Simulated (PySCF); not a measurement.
# One shape, several levels: CH5AlF2Si (SMILES FC[SiH](F)[AlH2])

Wanted: a comparison of 4 runs (CCSD(T)/STO-3G, CCSD(T)/3-21G, CCSD(T)/6-31G*, CCSD(T)/6-31+G*) of CH5AlF2Si. 

Program for the calculation: PySCF 2.14.0.

### Step 1. The system as given

CH5AlF2Si has 10 atoms, charge 0, and is taken as a singlet. As SMILES, `FC[SiH](F)[AlH2]`. The coordinates come from a PBE0-D4/def2-TZVP relaxation. This is one conformer, not always the lowest.

Bond lengths: F1–C2 1.389 Å, C2–Si3 1.892 Å, Si3–F4 1.611 Å, Si3–Al5 2.478 Å, C2–H6 1.096 Å, C2–H7 1.098 Å, Si3–H8 1.492 Å, Al5–H9 1.586 Å, Al5–H10 1.590 Å. Some angles: F1–C2–Si3 112.0°, C2–Si3–F4 108.5°, C2–Si3–Al5 111.8°, F4–Si3–Al5 110.9°, F1–C2–H6 108.0°, F1–C2–H7 108.3°, Si3–C2–H6 111.5°, Si3–C2–H7 109.5°, C2–Si3–H8 106.8°, F4–Si3–H8 106.8°.

### Step 2. The energy at CCSD(T)/STO-3G (run 1)

Input file run.py:

```python
from pyscf import gto, scf, cc

mol = gto.M(
    atom=[
    ('F', (-1.032100, -2.516600, 0.430100)),
    ('C', (-0.478400, -1.290400, 0.774500)),
    ('Si', (0.008900, -0.280900, -0.750000)),
    ('F', (1.213000, -1.041900, -1.503300)),
    ('Al', (0.663800, 2.032400, -0.150300)),
    ('H', (0.384600, -1.479000, 1.423600)),
    ('H', (-1.218000, -0.731200, 1.362200)),
    ('H', (-1.161800, -0.304900, -1.674700)),
    ('H', (1.949200, 2.717000, -0.778600)),
    ('H', (-0.246400, 2.844200, 0.869300)),
],
    max_memory=1860,
    verbose=4,
    basis='sto-3g',
    spin=0,
)

mf = scf.RHF(mol)
mf.conv_tol = 1e-10
mf.kernel()
if not mf.converged:
    mf = mf.newton().run(mf.mo_coeff, mf.mo_occ)

mycc = cc.CCSD(mf, frozen=13)
mycc.kernel()
e_t = mycc.ccsd_t()
e_final = mycc.e_tot + e_t
print('E = %.10f Eh' % e_final)
```

Started as:

```bash
$ OMP_NUM_THREADS=1 python run.py
```

The log of the run:

```text
PySCF version 2.14.0

[... 62 lines left out ...]
converged SCF energy = -761.00784196532
[... 1 line left out ...]
******** <class 'pyscf.cc.ccsd.CCSD'> ********
CC2 = 0
CCSD nocc = 15, nmo = 25
frozen orbitals 13
max_cycle = 50
direct = 0
conv_tol = 1e-07
conv_tol_normt = 1e-05
diis_space = 6
diis_start_cycle = 0
diis_start_energy_diff = 1e+09
Init t2, MP2 energy = -761.15229055743  E_corr(MP2) -0.144448592109768
Init E_corr(CCSD) = -0.144448592110825
cycle = 1  E_corr(CCSD) = -0.17675441394784  dE = -0.0323058218  norm(t1,t2) = 0.0635547
cycle = 2  E_corr(CCSD) = -0.188967898138218  dE = -0.0122134842  norm(t1,t2) = 0.0229221
cycle = 3  E_corr(CCSD) = -0.194492963095741  dE = -0.00552506496  norm(t1,t2) = 0.0094317
cycle = 4  E_corr(CCSD) = -0.19555584987409  dE = -0.00106288678  norm(t1,t2) = 0.00292626
cycle = 5  E_corr(CCSD) = -0.195554332819264  dE = 1.51705483e-06  norm(t1,t2) = 0.000678511
cycle = 6  E_corr(CCSD) = -0.19555240861311  dE = 1.92420615e-06  norm(t1,t2) = 0.000325931
cycle = 7  E_corr(CCSD) = -0.195557756042554  dE = -5.34742944e-06  norm(t1,t2) = 6.98305e-05
cycle = 8  E_corr(CCSD) = -0.195558354255281  dE = -5.98212727e-07  norm(t1,t2) = 2.98528e-05
cycle = 9  E_corr(CCSD) = -0.195558781113709  dE = -4.26858428e-07  norm(t1,t2) = 1.32831e-05
cycle = 10  E_corr(CCSD) = -0.195558867319882  dE = -8.62061724e-08  norm(t1,t2) = 4.86969e-06
CCSD converged
E(CCSD) = -761.2034008326401  E_corr = -0.1955588673198818
CCSD(T) correction = -0.0035731059513473
E = -761.2069739386 Eh
```

It took 1.2 s on 1 thread of Arm Neoverse V1, shared host; peak memory 0.11 GiB.

### Step 3. A single-point energy at CCSD(T)/3-21G (run 2)

Input file job.py:

```python
from pyscf import gto, cc

mol = gto.M(
    atom=[
    ('F', (-1.032100, -2.516600, 0.430100)),
    ('C', (-0.478400, -1.290400, 0.774500)),
    ('Si', (0.008900, -0.280900, -0.750000)),
    ('F', (1.213000, -1.041900, -1.503300)),
    ('Al', (0.663800, 2.032400, -0.150300)),
    ('H', (0.384600, -1.479000, 1.423600)),
    ('H', (-1.218000, -0.731200, 1.362200)),
    ('H', (-1.161800, -0.304900, -1.674700)),
    ('H', (1.949200, 2.717000, -0.778600)),
    ('H', (-0.246400, 2.844200, 0.869300)),
],
    verbose=3,
    max_memory=1860,
    basis='3-21g',
)

calc0 = mol.RHF()
calc0.conv_tol = 1e-10
calc0.kernel()
if not calc0.converged:
    calc0 = calc0.newton().run(calc0.mo_coeff, calc0.mo_occ)

mycc = cc.CCSD(calc0, frozen=13)
mycc.kernel()
e_t = mycc.ccsd_t()
e_tot = mycc.e_tot + e_t
print('E(%s) = %.9f' % ('CCSD(T)', e_tot))
```

Started as:

```bash
$ OMP_NUM_THREADS=1 python job.py
```

The log of the run:

```text
converged SCF energy = -766.366739222951
E(CCSD) = -766.8100616496502  E_corr = -0.4433224266990287
CCSD(T) correction = -0.00795441410204678
E(CCSD(T)) = -766.818016064
```

Wall time 8.1 s (1 thread of Arm Neoverse V1, shared host); peak memory 0.2 GiB.

Run 3 isn't shown in full; the table further down has it.

### Step 4. The energy at CCSD(T)/6-31+G(d) (spherical functions) (run 4)

Input file mol.xyz:

```xyz
10
CH5AlF2Si
F     -1.032100    -2.516600     0.430100
C     -0.478400    -1.290400     0.774500
Si     0.008900    -0.280900    -0.750000
F      1.213000    -1.041900    -1.503300
Al     0.663800     2.032400    -0.150300
H      0.384600    -1.479000     1.423600
H     -1.218000    -0.731200     1.362200
H     -1.161800    -0.304900    -1.674700
H      1.949200     2.717000    -0.778600
H     -0.246400     2.844200     0.869300
```

Input file job.py:

```python
from pyscf import gto, cc

system = gto.M(
    atom='mol.xyz',
    max_memory=1860,
    verbose=4,
    basis='6-31+g*',
    spin=0,
)

mf = system.RHF()
mf.conv_tol = 1e-10
mf.kernel()
if not mf.converged:
    mf = mf.newton().run(mf.mo_coeff, mf.mo_occ)

mycc = cc.CCSD(mf, frozen=13)
mycc.kernel()
e_t = mycc.ccsd_t()
etot = mycc.e_tot + e_t
print('E(%s) = %.9f' % ('CCSD(T)', etot))
```

Started as:

```bash
$ OMP_NUM_THREADS=1 python job.py
```

The log of the run:

```text
PySCF version 2.14.0

[... 68 lines left out ...]
converged SCF energy = -770.510493279625
[... 12 lines left out ...]
Init t2, MP2 energy = -771.118307936983  E_corr(MP2) -0.607814657358835
[... 14 lines left out ...]
CCSD converged
[... 2 lines left out ...]
E(CCSD(T)) = -771.175331372
```

Wall time 1.8 min (1 thread of Arm Neoverse V1, shared host); peak memory 0.79 GiB.

### Step 5. Overview of the runs

| run | level | energy (Eh) | dipole moment (D) of the reference | HOMO energy (eV) | LUMO energy (eV) | wall time |
| --- | --- | --- | --- | --- | --- | --- |
| 1 | CCSD(T)/STO-3G | -761.206974 | 2.74 | -7.07 | 7.83 | 1.2 s |
| 2 | CCSD(T)/3-21G | -766.818016 | 3.62 | -10.35 | 0.10 | 8.1 s |
| 3 | CCSD(T)/6-31G* (spherical functions) | -771.143735 | 3.01 | -10.33 | 0.28 | 41 s |
| 4 | CCSD(T)/6-31+G* (spherical functions) | -771.175331 | 3.22 | -10.48 | 0.05 | 1.8 min |

### Step 6. Outcome

| quantity | value |
| --- | --- |
| run 4: total energy | -771.17533 Eh |
| run 4: dipole moment (Hartree–Fock density) | 3.22 D |
| run 4: HOMO energy (Hartree–Fock orbitals) | -10.48 eV |
| run 4: LUMO energy (Hartree–Fock orbitals) | 0.05 eV |
| run 4: HOMO–LUMO gap (Hartree–Fock orbitals) | 10.53 eV |
| run 4: correlation energy (13 core orbitals frozen) | -664.8 mEh |
| run 4: (T) correction | -15.71 mEh |
| run 4: T1 diagnostic | 0.015 |

What this shows: In run 1 the basis is minimal, so the values are rough. All runs together took 2.6 min, the longest 1.8 min.
